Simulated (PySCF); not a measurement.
# C3H3FN2S: a tour of settings

Aim: see how C3H3FN2S (`Cc1nsnc1F`) answers to the choice of functional, basis, grid and SCF options.

Programs: PySCF 2.14.0, with density-fitted response routines of our own. Each step states its level of theory. These are calculated values for one molecule in the gas phase, unless marked as measured. Atoms count from 0, in the outputs and in this text.

### 1 The molecule as given

10 atoms, charge 0, multiplicity 1; geometry from: GFN2-xTB.

Bonds of the start (Å): C0–C1 1.48, C1–N2 1.31, N2–S3 1.62, S3–N4 1.62, N4–C5 1.31, C5–F6 1.33, C5–C1 1.42, C0–H7 1.09, C0–H8 1.09, C0–H9 1.09.

### 2 Shielding tensors: PBE0/pcSseg-1

What the job is given:

```
{"job": {"kind": "nmr", "xc": "PBE0", "basis": "pcSseg-1"}, "charge": 0, "multiplicity": 1}
C     -1.431425    -0.127495    -0.092450
C      0.044176    -0.264539    -0.034034
N      0.666490    -1.417969    -0.119812
S      2.270589    -1.195450    -0.005979
N      2.231074     0.415838     0.159357
C      0.979959     0.792264     0.128793
F      0.645685     2.070525     0.240114
H     -1.870431    -1.048762    -0.462648
H     -1.704147     0.703740    -0.739784
H     -1.823088     0.076501     0.903917
```

With the program's defaults for keys left out, this is: GIAO PBE0/pcSseg-1 NMR shielding, non-relativistic, gas phase.

Started as:

```bash
$ OMP_NUM_THREADS=1 python probes_run.py task.json out
```

One launch serves the whole session: the jobs run in the order shown.

Log:

```text
coarse grid: 9952 points
cycle   1  E = -722.9934035329  dE =  1.427e+00  |g| = 5.487e-01  |ddm| = 3.281e+00
cycle   2  E = -722.9482186117  dE =  4.518e-02  |g| = 7.596e-01  |ddm| = 9.248e-01
cycle   3  E = -723.0496199646  dE = -1.014e-01  |g| = 8.168e-02  |ddm| = 5.397e-01
cycle   4  E = -723.0503388323  dE = -7.189e-04  |g| = 5.558e-02  |ddm| = 1.052e-01
cycle   5  E = -723.0510765745  dE = -7.377e-04  |g| = 1.214e-02  |ddm| = 5.814e-02
cycle   6  E = -723.0511007497  dE = -2.418e-05  |g| = 5.191e-03  |ddm| = 1.266e-02
cycle   7  E = -723.0511059038  dE = -5.154e-06  |g| = 2.442e-03  |ddm| = 5.877e-03
final grid: 95080 points
cycle   8  E = -723.0971185494  dE = -1.364e-05  |g| = 1.080e-02  |ddm| = 2.633e-02
cycle   9  E = -723.0970535931  dE =  6.496e-05  |g| = 1.929e-02  |ddm| = 2.704e-02
cycle  10  E = -723.0971455920  dE = -9.200e-05  |g| = 2.663e-03  |ddm| = 1.856e-02
cycle  11  E = -723.0971471026  dE = -1.511e-06  |g| = 4.179e-04  |ddm| = 2.041e-03
cycle  12  E = -723.0971471346  dE = -3.202e-08  |g| = 1.932e-04  |ddm| = 5.091e-04
cycle  13  E = -723.0971471420  dE = -7.350e-09  |g| = 7.755e-05  |ddm| = 1.984e-04
cycle  14  E = -723.0971471432  dE = -1.247e-09  |g| = 1.435e-05  |ddm| = 7.030e-05
cycle  15  E = -723.0971471433  dE = -5.411e-11  |g| = 4.309e-06  |ddm| = 1.760e-05
converged SCF energy = -723.0971471433

GIAO shielding tensors (ppm)
atom      isotropic    diamagn.    paramagn.     s11        s22        s33       span
  0 C      170.908     245.552     -74.644    154.945    168.011    189.767     34.822
  1 C       37.312     257.562    -220.250    -31.799     14.508    129.229    161.027
  2 N     -132.556     327.166    -459.722   -400.557   -186.046    188.935    589.492
  3 S       63.841    1057.367    -993.525   -145.319    165.645    171.199    316.518
  4 N      -80.917     332.434    -413.352   -312.092   -129.585    198.925    511.017
  5 C       16.798     249.348    -232.550    -55.593     44.940     61.047    116.640
  6 F      288.202     473.615    -185.413    137.793    314.528    412.284    274.492
  7 H       28.637      28.254       0.384     23.358     27.854     34.700     11.341
  8 H       29.065      28.671       0.394     24.385     28.231     34.581     10.196
  9 H       29.161      28.215       0.946     25.349     26.717     35.416     10.067
```

Wall time 19 s (1 thread of Intel Xeon Platinum 8259CL at 2.50GHz, shared host); peak memory 0.72 GiB.

Shifts follow as δ = σ(reference) − σ, with reference shieldings (ppm) from runs at the same level and on the same kind of geometry: ¹H TMS 31.72, ¹³C TMS 186.9, ¹⁹F CFCl3 170.9, ¹⁵N NH3 267.7, ³³S CS2 504. The references are single molecules in the gas phase, so shifts against H2O, NH3, PH3, H3PO4 or CFCl3 are not on the usual liquid scales and can be off by tens of ppm. Atoms listed in one row are averaged.

| atoms | environment | σ (ppm) | δ (ppm) | δ scaled to CDCl3 |
| --- | --- | --- | --- | --- |
| C5 | aromatic carbon bearing fluorine | 16.8 | 170.1 | 164.1 |
| C1 | substituted aromatic carbon next to a ring nitrogen | 37.3 | 149.6 | 144.1 |
| C0 | methyl carbon on an aromatic ring | 170.9 | 16.0 | 13.7 |
| H7, H8, H9 | hydrogen on a methyl carbon on an aromatic ring | 28.95 | 2.76 | 2.71 |
| N2 | pyridine-type nitrogen of an azole | -132.6 | 400.3 | – |
| N4 | pyridine-type nitrogen of an azole | -80.9 | 348.6 | – |
| S3 | aromatic ring sulfur | 64 | 440 | – |
| F6 | aryl fluorine | 288.2 | -117.3 | – |

The scaled column applies a straight-line fit of computed shieldings to shifts measured in CDCl3, with any fitted terms for Cl, Br or S neighbours; 19F shifts take a fit of their own (root-mean-square error 0.16 ppm for H, 1.9 ppm for C).

The run also stored atomic charges by several schemes (e):

| atoms | Mulliken | IAO | Hirshfeld | ESP fit |
| --- | --- | --- | --- | --- |
| C0 | -0.14 | -0.44 | -0.11 | -0.59 |
| C1 | -0.12 | 0.07 | 0.04 | 0.39 |
| N2 | -0.47 | -0.46 | -0.19 | -0.47 |
| S3 | 0.54 | 0.69 | 0.25 | 0.36 |
| N4 | -0.48 | -0.48 | -0.21 | -0.46 |
| C5 | 0.48 | 0.35 | 0.12 | 0.43 |
| F6 | -0.24 | -0.24 | -0.06 | -0.19 |

Mayer bond orders: C0–C1 1.02, C1–N2 1.57, N2–S3 1.21, S3–N4 1.18, N4–C5 1.59, C5–F6 1.01, C5–C1 1.18.

Ring of atoms C1, N2, S3, N4, C5: NICS(0) -13.0, NICS(1) -11.5, NICS(1)zz -28.3 ppm (means of both faces).

### 3 Excited states and response: PBE0/def2-SVPD

Same as in step 2 but for these lines:

```diff
@@ -1,2 +1,2 @@
-{"job": {"kind": "nmr", "xc": "PBE0", "basis": "pcSseg-1"}, "charge": 0, "multiplicity": 1}
+{"job": {"kind": "uv", "xc": "PBE0", "basis": "def2-SVPD", "nstates": 6, "ntriplets": 2}, "charge": 0, "multiplicity": 1}
 C     -1.431425    -0.127495    -0.092450
```

Level: TDDFT PBE0/def2-SVPD, vertical, gas phase, core orbitals frozen in the response.

Log:

```text
coarse grid: 9952 points
cycle   1  E = -722.6815810063  dE =  1.371e+00  |g| = 5.126e-01  |ddm| = 5.011e+00
cycle   2  E = -722.6395665084  dE =  4.201e-02  |g| = 7.090e-01  |ddm| = 1.708e+00
cycle   3  E = -722.7342975966  dE = -9.473e-02  |g| = 7.871e-02  |ddm| = 9.529e-01
cycle   4  E = -722.7350236114  dE = -7.260e-04  |g| = 5.253e-02  |ddm| = 1.575e-01
cycle   5  E = -722.7356987415  dE = -6.751e-04  |g| = 1.231e-02  |ddm| = 8.593e-02
cycle   6  E = -722.7357261893  dE = -2.745e-05  |g| = 5.065e-03  |ddm| = 2.189e-02
cycle   7  E = -722.7357313151  dE = -5.126e-06  |g| = 2.388e-03  |ddm| = 9.529e-03
final grid: 95080 points
cycle   8  E = -722.8086222405  dE = -7.191e-06  |g| = 1.097e-02  |ddm| = 7.390e-02
cycle   9  E = -722.8085472067  dE =  7.503e-05  |g| = 1.999e-02  |ddm| = 4.375e-02
cycle  10  E = -722.8086517027  dE = -1.045e-04  |g| = 2.659e-03  |ddm| = 3.001e-02
cycle  11  E = -722.8086532547  dE = -1.552e-06  |g| = 4.143e-04  |ddm| = 3.559e-03
cycle  12  E = -722.8086532901  dE = -3.543e-08  |g| = 1.783e-04  |ddm| = 7.742e-04
cycle  13  E = -722.8086532966  dE = -6.477e-09  |g| = 7.300e-05  |ddm| = 3.068e-04
cycle  14  E = -722.8086532977  dE = -1.170e-09  |g| = 1.314e-05  |ddm| = 1.180e-04
cycle  15  E = -722.8086532978  dE = -4.547e-11  |g| = 3.807e-06  |ddm| = 2.521e-05
converged SCF energy = -722.8086532978

Static polarisability (au): isotropic 64.635, principal 43.745 63.673 86.486

Singlet excitations
state   eV       nm        f      main configurations
  1   5.1885    239.0   0.00015   H-1->L 0.99
  2   5.4702    226.7   0.18853   H->L 0.94
  3   6.0342    205.5   0.00028   H->L+1 0.98
  4   6.5412    189.5   0.00358   H-3->L 0.95
  5   6.7810    182.8   0.01950   H-2->L 0.89
  6   6.9638    178.0   0.00341   H->L+2 0.95

Triplet excitations (Tamm-Dancoff, eV): 3.8057 4.4606
```

Wall time 24 s (1 thread of Intel Xeon Platinum 8259CL at 2.50GHz, shared host); peak memory 0.72 GiB.

Frontier orbitals and where they lie:

| orbital | eV | atoms |
| --- | --- | --- |
| HOMO−3 | -9.96 | N4 35 %, N2 16 %, C1 12 % |
| HOMO−2 | -9.21 | N2 33 %, N4 33 %, C1 10 % |
| HOMO−1 | -8.71 | N2 48 %, N4 31 %, S3 7 % |
| HOMO | -7.79 | S3 41 %, C1 16 %, C5 15 % |
| LUMO | -1.66 | N2 25 %, S3 23 %, N4 22 % |
| LUMO+1 | -0.14 | S3 70 %, N4 12 %, N2 9 % |
| LUMO+2 | 0.37 | S3 29 %, C0 18 %, C5 14 % |

With each of the 6 states as a Gaussian band of 0.4 eV half-width at 1/e, the curve within the window shown has maxima at 227 nm (ε 7,600), 183 nm (ε 1,000) L/(mol cm). Beyond the last state computed it falls off for lack of states. The curve at chosen wavelengths:

nm, ε (L/mol/cm) and a bar:
```
      171        268 #
      175        567 ##
      179        868 ###
      183       1003 ####
      187        910 ###
      191        678 ##
      195        463 ##
      199        411 #
      203        668 ##
      207       1385 #####
      211       2633 ##########
      215       4283 #################
      219       5964 #######################
      222       6956 ###########################
      226       7613 ##############################
      230       7394 #############################
      234       6450 #########################
      238       5108 ####################
      242       3708 ##############
      246       2490 ##########
      250       1559 ######
      254        916 ###
      258        509 ##
      262        269 #
      266        136 
      270         66
```

Further results of this job:

| property | computed |
| --- | --- |
| dipole moment (D) | 1.68 |
| polarisability (Å³) | 9.58 |
| HOMO–LUMO gap (eV) | 6.13 |
| −ε(HOMO) (eV) | 7.79 |

### 4 Nuclear shieldings: PBE0/pcSseg-1

Same as in step 3 but for these lines:

```diff
@@ -1,2 +1,2 @@
-{"job": {"kind": "uv", "xc": "PBE0", "basis": "def2-SVPD", "nstates": 6, "ntriplets": 2}, "charge": 0, "multiplicity": 1}
+{"job": {"kind": "nmr", "xc": "PBE0", "basis": "pcSseg-1", "pop": true}, "charge": 0, "multiplicity": 1}
 C     -1.431425    -0.127495    -0.092450
```

With the program's defaults for keys left out, this is: GIAO PBE0/pcSseg-1 NMR shielding, non-relativistic, gas phase.

Log:

```text
coarse grid: 9952 points
cycle   1  E = -722.9934035329  dE =  1.427e+00  |g| = 5.487e-01  |ddm| = 3.281e+00
cycle   2  E = -722.9482186117  dE =  4.518e-02  |g| = 7.596e-01  |ddm| = 9.248e-01
cycle   3  E = -723.0496199646  dE = -1.014e-01  |g| = 8.168e-02  |ddm| = 5.397e-01
cycle   4  E = -723.0503388323  dE = -7.189e-04  |g| = 5.558e-02  |ddm| = 1.052e-01
cycle   5  E = -723.0510765745  dE = -7.377e-04  |g| = 1.214e-02  |ddm| = 5.814e-02
cycle   6  E = -723.0511007497  dE = -2.418e-05  |g| = 5.191e-03  |ddm| = 1.266e-02
cycle   7  E = -723.0511059038  dE = -5.154e-06  |g| = 2.442e-03  |ddm| = 5.877e-03
final grid: 95080 points
cycle   8  E = -723.0971185494  dE = -1.364e-05  |g| = 1.080e-02  |ddm| = 2.633e-02
cycle   9  E = -723.0970535931  dE =  6.496e-05  |g| = 1.929e-02  |ddm| = 2.704e-02
cycle  10  E = -723.0971455920  dE = -9.200e-05  |g| = 2.663e-03  |ddm| = 1.856e-02
cycle  11  E = -723.0971471026  dE = -1.511e-06  |g| = 4.179e-04  |ddm| = 2.041e-03
cycle  12  E = -723.0971471346  dE = -3.202e-08  |g| = 1.932e-04  |ddm| = 5.091e-04
cycle  13  E = -723.0971471420  dE = -7.350e-09  |g| = 7.755e-05  |ddm| = 1.984e-04
cycle  14  E = -723.0971471432  dE = -1.247e-09  |g| = 1.435e-05  |ddm| = 7.030e-05
cycle  15  E = -723.0971471433  dE = -5.411e-11  |g| = 4.309e-06  |ddm| = 1.760e-05
converged SCF energy = -723.0971471433

GIAO shielding tensors (ppm)
atom      isotropic    diamagn.    paramagn.     s11        s22        s33       span
  0 C      170.908     245.552     -74.644    154.945    168.011    189.767     34.822
  1 C       37.312     257.562    -220.250    -31.799     14.508    129.229    161.027
  2 N     -132.556     327.166    -459.722   -400.557   -186.046    188.935    589.492
  3 S       63.841    1057.367    -993.525   -145.319    165.645    171.199    316.518
  4 N      -80.917     332.434    -413.352   -312.092   -129.585    198.925    511.017
  5 C       16.798     249.348    -232.550    -55.593     44.940     61.047    116.640
  6 F      288.202     473.615    -185.413    137.793    314.528    412.284    274.492
  7 H       28.637      28.254       0.384     23.358     27.854     34.700     11.341
  8 H       29.065      28.671       0.394     24.385     28.231     34.581     10.196
  9 H       29.161      28.215       0.946     25.349     26.717     35.416     10.067
```

It took 18 s on 1 thread of Intel Xeon Platinum 8259CL at 2.50GHz, shared host; peak memory 0.71 GiB.

Key values: δ C5 170.1, C1 149.6, C0 16.0, N2 400.3, H7 2.76 ppm (means over like atoms).

(Continued in part 2 of 2.)
